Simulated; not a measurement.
# NiTe: the cost of one run

Computed with an electronic-structure code (DFT PBE, scalar-relativistic, plane waves, PAW, unless a step's input says otherwise).

41 further runs of the same task are left out: 41 set aside as unsound or not needed.

## Step 1: Starting point

Symmetry: P6_3/mmc, No. 194, hexagonal system. The conventional cell has a = 4.029 Å, b = 4.029 Å, c = 5.291 Å, α = 90.00°, β = 90.00°, γ = 120.00°. Around Ni (site symmetry -3m) lie 2 Ni at 2.65 Å and 6 Te at 2.68 Å. Te (site symmetry -6m2) has 6 Ni at 2.68 Å as nearest neighbours.

Coordinates:

```
Ni Te
1.0
     4.02946    0.00000    0.00000
    -2.01473    3.48962    0.00000
     0.00000    0.00000    5.29079
Ni Te
2 2
Direct
  0.00000 0.00000 0.00000
  0.00000 0.00000 0.50000
  0.33333 0.66667 0.25000
  0.66667 0.33333 0.75000
```

This cell was relaxed beforehand with the same method: volume 18.60 Å³/atom, gap on the mesh none (metal).

## Step 2: What is varied

The energy is mapped over volume and the cell's shape.

- volume per atom: 9 values from 17.111 to 20.087 Å³
- c/a of the conventional cell: 9 values from 1.164 to 1.481

Nothing else is relaxed (symmetry fixes all fractional coordinates). Energies count from the relaxed crystal. Points are written as (first, second).

## Step 3: Point (18.599 Å³, 1.164)

File input.yaml:

```yaml
crystal:
  lattice:
    - [4.1946902513, 0.0, 0.0]
    - [-2.0973451256, 3.6327083186, 0.0]
    - [0.0, 0.0, 4.8821999834]
  atoms:
    - { symbol: Ni, position: [0.0, 0.0, 0.0] }
    - { symbol: Ni, position: [0.0, 0.0, 0.5] }
    - { symbol: Te, position: [0.3333333333, 0.6666666667, 0.25] }
    - { symbol: Te, position: [0.6666666667, 0.3333333333, 0.75] }
basis:
  ecutwfc: 520.0
kpoints:
  mp_grid: { grid: [12, 12, 8] }
hamiltonian:
  xc: pbe
scf:
  occupations: { method: gaussian, width: 0.15 }
output:
  forces: true
  stress: true
  eigenvalues: true
```

Started as:

```bash
dft run input.yaml --threads 4 --pin off --max-ram 8192MiB --backend cpu --events-out ev --progress --plain --runs-dir out
```

**Question.** How long does this run take on 4 threads of Arm Neoverse V1, shared host, and how much memory does it need?

About 5.7 s, with a peak of 0.6 GiB.
